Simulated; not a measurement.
# Si: properties of a relaxed candidate

The task, for Si: see whether it has a gap, which orbitals make up the states near it and how charge is shared, tighten the relaxation, compute its phonons and get the carriers' masses.

Method: DFT PBE, scalar-relativistic, plane waves, PAW.

**1. The starting structure**

The structure is hexagonal, space group P6_3/mmc (No. 194). Conventional cell: a = 3.862 Å, b = 3.862 Å, c = 18.989 Å, α = 90.00°, β = 90.00°, γ = 120.00°. Si (site symmetry 3m) has 4 Si at 2.37 to 2.39 Å as nearest neighbours. Around Si (site symmetry 3m) lie 4 Si at 2.37 Å.

As a file:

```cif
data_structure
_symmetry_space_group_name_H-M 'P6_3/mmc'
_symmetry_Int_Tables_number 194
_cell_length_a 3.8619
_cell_length_b 3.8619
_cell_length_c 18.9895
_cell_angle_alpha 90.000
_cell_angle_beta 90.000
_cell_angle_gamma 120.000
_cell_volume 245.28
loop_
_atom_site_label
_atom_site_type_symbol
_atom_site_symmetry_multiplicity
_atom_site_Wyckoff_symbol
_atom_site_fract_x
_atom_site_fract_y
_atom_site_fract_z
_atom_site_occupancy
Si1 Si 4 e 0.00000 0.00000 0.81282 1
Si2 Si 4 f 0.33333 0.66667 0.97919 1
Si3 Si 4 f 0.33333 0.66667 0.64539 1
```

The cell was relaxed beforehand at this level, from a generated guess; it is a trial structure. At a tolerance of 0.02 Å it has space group P6_3/mmc (No. 194); it has 20.44 Å³/atom, an uncorrected energy of +0.00 eV/atom over the standard state.

**2. Static run: bands, density of states and charges**

Input file input.yaml:

```yaml
crystal:
  lattice:
    - [3.8619381813, 0.0, 0.0]
    - [-1.9309690907, 3.3445365728, 0.0]
    - [0.0, 0.0, 18.989471111]
  atoms:
    - { symbol: Si, position: [0.0, 0.0, 0.8128172537] }
    - { symbol: Si, position: [0.0, 0.0, 0.3128172537] }
    - { symbol: Si, position: [0.3333333333, 0.6666666667, 0.9791894471] }
    - { symbol: Si, position: [0.6666666667, 0.3333333333, 0.4791894471] }
    - { symbol: Si, position: [0.3333333333, 0.6666666667, 0.6453900324] }
    - { symbol: Si, position: [0.6666666667, 0.3333333333, 0.1453900324] }
    - { symbol: Si, position: [0.0, 0.0, 0.6871827463] }
    - { symbol: Si, position: [0.0, 0.0, 0.1871827463] }
    - { symbol: Si, position: [0.3333333333, 0.6666666667, 0.8546099676] }
    - { symbol: Si, position: [0.6666666667, 0.3333333333, 0.3546099676] }
    - { symbol: Si, position: [0.3333333333, 0.6666666667, 0.5208105529] }
    - { symbol: Si, position: [0.6666666667, 0.3333333333, 0.0208105529] }
basis:
  ecutwfc: 420
kpoints:
  mp_grid: { grid: [12, 12, 2] }
  band_path:
    path:
      - [[0.0, 0.0, 0.0], [0.5, 0.0, 0.0], [0.33333333, 0.33333333, 0.0], [0.0, 0.0, 0.0], [0.0, 0.0, 0.5], [0.5, 0.0, 0.5], [0.33333333, 0.33333333, 0.5], [0.0, 0.0, 0.5]]
      - [[0.5, 0.0, 0.5], [0.5, 0.0, 0.0]]
      - [[0.33333333, 0.33333333, 0.5], [0.33333333, 0.33333333, 0.0]]
    npoints: 10
hamiltonian:
  xc: pbe
scf:
  occupations: { method: gaussian, width: 0.02 }
  n_extra_bands: 30
output:
  forces: true
  stress: true
  eigenvalues: true
  populations: true
  dos: { projected: true, de: 0.02, nscf_kmesh: { grid: [18, 18, 3] } }
  bader: false
  write_density: true
  write_potential: true
  elf: true
  volumetric_format: npy
```

Command:

```bash
$ dft run input.yaml --threads 1 --pin off --max-ram 2560MiB --backend cpu --events-out ev --progress --plain --runs-dir out
```

What it wrote:

```text
Warning: RAYON_NUM_THREADS=1 ignored (pool sized by the plan → 1); use --threads N
scf.n_extra_bands = 30 over 24 filled bands (N_el = 48.0): the run solves 54 bands
Engine: dft, aarch64-unknown-linux-gnu
Pseudopotentials: kind: paw
Pseudopotential: Si, paw, valence charge 4, recommended cutoff 420 eV (normal), Si.paw
Functional definition: PBE
  parameter kappa = 0.804
  parameter beta = 0.06672455060314922
  exchange = pbe_x(kappa = kappa, mu = beta*pi^2/3)
  correlation = pbe_c(beta = beta)
Crystal: 12 atoms, lattice volume = 245.275 Å³
Basis set: ecut = 420 eV, 4827 PW (Γ), exchange–correlation on 54×54×256 points (8 copies of the dense FFT grid, shifted against one another)
Bands: 54, of which v1, the nominal top of the filled ones, is band 24 counted from 1 (23 counted from 0)
Symmetry: 24 space group operations
Space group: P63/mmc (ITA 194), of the structure as read, at distance tolerance 6.3e-5 Å
k-points: 38 of 288
Non-local potential: Si, projectors of the file, l = 0: 2, l = 1: 2, l = 2: 2
PAW form: soft (Blöchl's): semilocal exchange-correlation on the pseudo side does not see the compensation charge
PAW one-centre angular grid: Si, 110 points (default); XC on 64 Gauss nodes
Initial density: superposition of atomic densities (neutral atoms: chi_scale 0, normalization atom), corrected by the library's trained network
Initial wavefunctions: pseudopotential atomic-orbital guess
Functional: x = pbe(κ = 0.804, μ = 0.2195149727645171), c = pbe(β = 0.06672455060314922)
SCF iter   1: F=—  HF=-7629.695778 eV  |F-HF|=—  |Δ(HF+E_count)|=         —  Δρ=1.35e-3  dr2=4.12e-3  ethr=1.77e-3  ⟨swp⟩=6.2  Hψ=10425  notcnv=0  defer=414
preconditioner: auto → Resta (q_TF=auto, 2.079 Å⁻¹)  ε∞=3.6  [insulator: Δε(μ)=0.602 eV  Ē_g=10.157 eV  σ=0.020 eV  W_gap=1.00  n_scr=42 (ndim 8)  ℏωp=16.4 eV  f_vac=0.000  D(μ)=0.00/eV (n_scr^D=0)  ε∞_Penn≈3.6]
SCF iter   2: F=—  HF=-7629.697647 eV  |F-HF|=—  |Δ(HF+E_count)|=   1.87e-3  Δρ=7.09e-4  dr2=1.06e-3  ethr=8.59e-6  ⟨swp⟩=2.2  Hψ=3245  notcnv=0  defer=775
SCF iter   3: F=—  HF=-7629.698071 eV  |F-HF|=—  |Δ(HF+E_count)|=   4.25e-4  Δρ=1.22e-4  dr2=4.78e-5  ethr=2.21e-6  ⟨swp⟩=2.7  Hψ=2140  notcnv=0  defer=775
SCF iter   4: F=—  HF=-7629.698152 eV  |F-HF|=—  |Δ(HF+E_count)|=   8.09e-5  Δρ=2.45e-5  dr2=2.23e-6  ethr=9.95e-8  ⟨swp⟩=2.5  Hψ=2074  notcnv=0  defer=775
iter 5 did not close the SCF: its close was put off for the readings that it lacked (scf_convergence_deferred on its scf_iter line)
SCF iter   5: F=-7629.698155 eV  HF=-7629.698155 eV  |F-HF|=4.88e-8  |Δ(HF+E_count)|=   2.69e-6  Δρ=5.18e-6  dr2=6.19e-8  ethr=4.65e-9  ⟨swp⟩=2.0  Hψ=2054  notcnv=0  defer=775
SCF iter   6: F=-7629.698155 eV  HF=-7629.698155 eV  |F-HF|=1.86e-9  |Δ(HF+E_count)|=   6.66e-8  Δρ=8.50e-7  dr2=3.02e-9  ethr=1.29e-10  ⟨swp⟩=17.4  Hψ=16859  notcnv=0
SCF 1 converged in 6 iterations: F = -7629.698155 eV  dr2 = 3.02e-9
NSCF: frozen V_eff on 93 k-points
NSCF: frozen V_eff on 74 k-points
SCF converged after 6 iterations
Free energy (F): -7629.698155 eV
Harris-Foulkes:  -7629.698155 eV  (|F-HF|=1.86e-9)
Internal energy: -7629.698155 eV  (E = F + TS)
E sigma→0 (E₀):  -7629.698155 eV
Fermi energy:    6.389738 eV
--- Per-component energies (eV) ---
  E_band       = 48.332230
  E_kinetic    = 480.881860
  E_local      = -337.509018  (includes V_loc(G=0)·N_el)
  E_nonlocal   = 310.463991
  E_hartree    = 91.503632
  E_xc         = -660.762237
  E_vxc        = -558.968542  (∫ρ·V_xc dr)
  E_paw        = -6153.182116  (= ΣΔE_a)
  E_vpaw       = -29.543539  (= ΣTr[D̂ρ^β])
  E_aug_tail   = 0.000076  (compensation charges beyond the density's cutoff)
  E_ewald      = -1361.094342
  E_smearing   = -0.000000  (= −TS)
  E_closure    = 0.000000  (closes the sum)
  Σ components = -7629.698155   (vs F -7629.698155, Δ=0.00e0)
--- Forces (eV/Å), atoms counted from 1 ---
  atom   1  Si    -0.00000000     0.00000000     0.00139819
  atom   2  Si     0.00000000    -0.00000000     0.00139819
  atom   3  Si    -0.00000000     0.00000000     0.00411560
  atom   4  Si     0.00000000     0.00000000     0.00411560
  atom   5  Si     0.00000000     0.00000000     0.00327502
  atom   6  Si    -0.00000000     0.00000000     0.00327502
  atom   7  Si    -0.00000000     0.00000000    -0.00139819
  atom   8  Si     0.00000000     0.00000000    -0.00139819
  atom   9  Si     0.00000000     0.00000000    -0.00327502
  atom  10  Si    -0.00000000     0.00000000    -0.00327502
  atom  11  Si    -0.00000000     0.00000000    -0.00411560
  atom  12  Si     0.00000000    -0.00000000    -0.00411560
  max |Σ_I F_I| component: 1.11e-16 eV/Å
--- Stress (GPa, compression-positive) ---
       -0.001604      -0.000000       0.000000
       -0.000000      -0.001604       0.000000
        0.000000       0.000000       0.017544
  P = ⅓ Tr σ = 0.0048 GPa (0.048 kbar)
--- Band table (eV; the first three rows and the last of 38) ---
  k-point 0: bands = ["-5.8134", "-5.4671", "-5.4520", "-4.4698", "-4.4648", "-3.5446", "-0.8632", "0.7160", "0.7394", "3.6179", "3.6297", "4.8030", "4.8030", "4.9893", "4.9893", "5.0649", "5.0649", "5.5685", "5.5685", "5.6762", "5.6762", "5.9829", "6.0883", "6.0883", "7.3766", "7.5478", "7.7762", "8.2520", "8.4523", "8.4523", "8.5154", "8.6082", "8.8735", "8.8735", "9.2097", "9.2097", "9.2425", "9.3291", "9.3291", "9.6807", "9.6807", "9.9098", "9.9098", "11.2873", "11.2938", "12.7282", "12.7282", "13.0046", "13.0046", "13.5646", "13.7858", "13.7858", "13.8651", "13.9604"]
  k-point 1: bands = ["-5.7242", "-5.7242", "-5.0304", "-5.0304", "-3.8653", "-3.8653", "-0.3743", "-0.3743", "2.1059", "2.1059", "4.8583", "4.8583", "4.8583", "4.8583", "5.1252", "5.1252", "5.2912", "5.2912", "5.2912", "5.2912", "5.9436", "5.9436", "5.9436", "5.9436", "7.4373", "7.4373", "7.9910", "7.9910", "8.6242", "8.6242", "8.6242", "8.6242", "8.7143", "8.7143", "9.3146", "9.3146", "9.3146", "9.3146", "9.7875", "9.7875", "9.7875", "9.7875", "9.8425", "9.8425", "12.8024", "12.8024", "12.9316", "12.9316", "12.9316", "12.9316", "13.6530", "13.6530", "13.6530", "13.6530"]
  k-point 2: bands = ["-5.7338", "-5.3878", "-5.3731", "-4.3914", "-4.3868", "-3.4643", "-0.8241", "0.7423", "0.7661", "3.5560", "3.5644", "4.1275", "4.3621", "4.4375", "4.6132", "4.8353", "4.8821", "5.0472", "5.1568", "5.4588", "5.4859", "5.5375", "5.8636", "5.9811", "7.8739", "7.9929", "8.2612", "8.3682", "8.6531", "8.6854", "8.7632", "8.8058", "8.8941", "9.1003", "9.1090", "9.3544", "9.3842", "9.5615", "9.6897", "9.8960", "9.9572", "9.9627", "10.2831", "10.9713", "11.3721", "12.2946", "12.3633", "12.6810", "13.0587", "13.1168", "13.2017", "13.4934", "13.8377", "14.1045"]
  k-point 37: bands = ["-2.6836", "-2.6836", "-2.5750", "-2.5750", "-2.5447", "-2.5447", "-0.9167", "-0.9167", "-0.7505", "-0.7505", "-0.5203", "-0.5203", "1.5292", "1.5292", "1.8595", "1.8595", "2.2310", "2.2310", "3.3275", "3.3275", "3.6430", "3.6430", "3.8751", "3.8751", "7.9741", "7.9741", "8.1200", "8.1200", "8.3183", "8.3183", "10.9366", "10.9366", "10.9940", "10.9940", "11.1658", "11.1658", "11.9937", "11.9937", "12.0220", "12.0220", "12.0512", "12.0512", "12.2959", "12.2959", "12.6901", "12.6901", "12.8366", "12.8366", "13.3540", "13.3540", "13.4332", "13.4332", "13.5051", "13.5051"]
--- Löwdin populations: 12 sites ---
  site symbol       q [e]
     0     Si      3.9693
     1     Si      3.9693
     2     Si      3.9608
     3     Si      3.9608
     4     Si      3.9582
     5     Si      3.9582
     6     Si      3.9693
     7     Si      3.9693
     8     Si      3.9582
     9     Si      3.9582
    10     Si      3.9608
    11     Si      3.9608
  spilling = 0.009301 (of n_electrons = 48.000000)
```

Run time: 1.8 min. Hardware: 1 thread of Arm Neoverse V1, shared host; peak memory 0.91 GiB.

By site:

```tsv
atom	Löwdin electrons
Si1	3.97
Si2	3.97
Si3	3.96
Si4	3.96
Si5	3.96
Si6	3.96
Si7	3.97
Si8	3.97
Si9	3.96
Si10	3.96
Si11	3.96
Si12	3.96
```

The Löwdin counts miss 0.45 of the 48 electrons, which the atomic orbitals do not span, so they are no charges.

bands.tsv at the labelled points (eV, zero at the valence-band top; the bands nearest the gap):

```
point  band 21  band 22  band 23  band 24  band 25  band 26  band 27  band 28
    Γ    -0.41    -0.11     0.00     0.00     1.29     1.46     1.69     2.16
    M    -1.82    -1.81    -1.73    -1.26     0.61     0.96     1.03     1.28
    K    -2.77    -2.15    -2.07    -2.07     1.47     1.47     1.47     3.27
    Γ    -0.41    -0.11     0.00     0.00     1.29     1.46     1.69     2.16
    A    -0.15    -0.15    -0.15    -0.15     1.35     1.35     1.90     1.90
    L    -1.80    -1.80    -1.43    -1.43     0.71     0.71     1.03     1.03
    H    -2.45    -2.45    -2.21    -2.21     1.89     1.89     2.03     2.03
    A    -0.15    -0.15    -0.15    -0.15     1.35     1.35     1.90     1.90
    L    -1.80    -1.80    -1.43    -1.43     0.71     0.71     1.03     1.03
    M    -1.82    -1.81    -1.73    -1.26     0.61     0.96     1.03     1.28
    H    -2.45    -2.45    -2.21    -2.21     1.89     1.89     2.03     2.03
    K    -2.77    -2.15    -2.07    -2.07     1.47     1.47     1.47     3.27
```

Highest filled and lowest empty level along the path:

```
distance (1/Å)  highest filled (eV)  lowest empty (eV)
          0.00                 0.00               1.29
          0.38                -0.52               1.36
          0.75                -1.16               0.61
          1.05                -1.55               0.98
          1.26                -1.86               1.24
          1.48                -2.07               1.47
          1.92                -1.25               1.76
          2.35                -0.28               2.07
          2.60                -0.01               1.29
          2.67                -0.06               1.31
          2.73                -0.15               1.35
          3.11                -0.68               1.44
          3.48                -1.33               0.76
          3.78                -1.54               1.04
          4.00                -1.85               1.56
          4.21                -2.21               1.89
          4.65                -1.31               1.88
          5.08                -0.42               2.10
          5.31                -1.40               0.69
          5.38                -1.30               0.64
          5.45                -1.26               0.62
          5.50                -2.20               1.80
          5.56                -2.12               1.57
          5.63                -2.07               1.47
```

Counts of states by energy window (eV from the valence-band top), total and by projection:

```csv
from,to,total,Si 3s,Si 3p
-8,-7,2.04,1.10,0.92
-7,-6,4.72,2.07,2.61
-6,-5,2.52,1.05,1.44
-5,-4,3.19,0.59,2.58
-4,-3,6.60,0.60,5.94
-3,-2,8.33,0.41,7.84
-2,-1,7.06,0.19,6.77
-1,0,1.72,0.03,1.66
0,1,0.43,0.14,0.23
1,2,5.39,1.50,3.08
2,3,7.98,1.73,4.86
3,4,9.54,1.16,6.25
4,5,7.81,0.93,4.53
5,6,6.60,0.74,3.35
```

Below -8 eV lie 12 or so more states.

Density in a lattice plane of the grid's cell (edges 3.86 and 18.99 Å, at 0.000 of the third edge), which holds Si.

Ten even steps from '0' (0.02 e/Å³) to '9' (0.56 e/Å³):
```
002320
001110
564346
153135
951015
153135
564346
001110
002320
015951
002320
001110
564346
153135
951015
153135
564346
001110
002320
015951
```
Columns run along the first of these edges and rows up along the second, over one cell in 6 and 20 even steps from the bottom left corner. Atoms in the plane (fractional): Si at (0.00, 0.81), Si at (0.00, 0.31), Si at (0.00, 0.69), Si at (0.00, 0.19).

ELF in the same plane.

Values, 12 rows by 6 columns:
```
0.03 0.05 0.22 0.39 0.22 0.05
0.22 0.74 0.82 0.57 0.82 0.74
0.95 0.82 0.22 0.03 0.22 0.82
0.24 0.74 0.82 0.56 0.82 0.74
0.03 0.06 0.22 0.39 0.22 0.06
0.03 0.22 0.82 0.95 0.82 0.22
0.03 0.06 0.22 0.39 0.22 0.06
0.24 0.74 0.82 0.56 0.82 0.74
0.95 0.82 0.22 0.03 0.22 0.82
0.22 0.74 0.82 0.57 0.82 0.74
0.03 0.05 0.22 0.39 0.22 0.05
0.03 0.22 0.82 0.96 0.82 0.22
```
Columns run along the first of these edges and rows up along the second, over one cell in 6 and 12 even steps from the bottom left corner. Atoms in the plane (fractional): Si at (0.00, 0.81), Si at (0.00, 0.31), Si at (0.00, 0.69), Si at (0.00, 0.19).

Both are smooth fields of the valence electrons: close to the nuclei they are not physical.

Maxima of ELF outside the ion cores: 0.96 on the Si–Si line, 1.2 Å from Si.

[end of part 1 of 3]
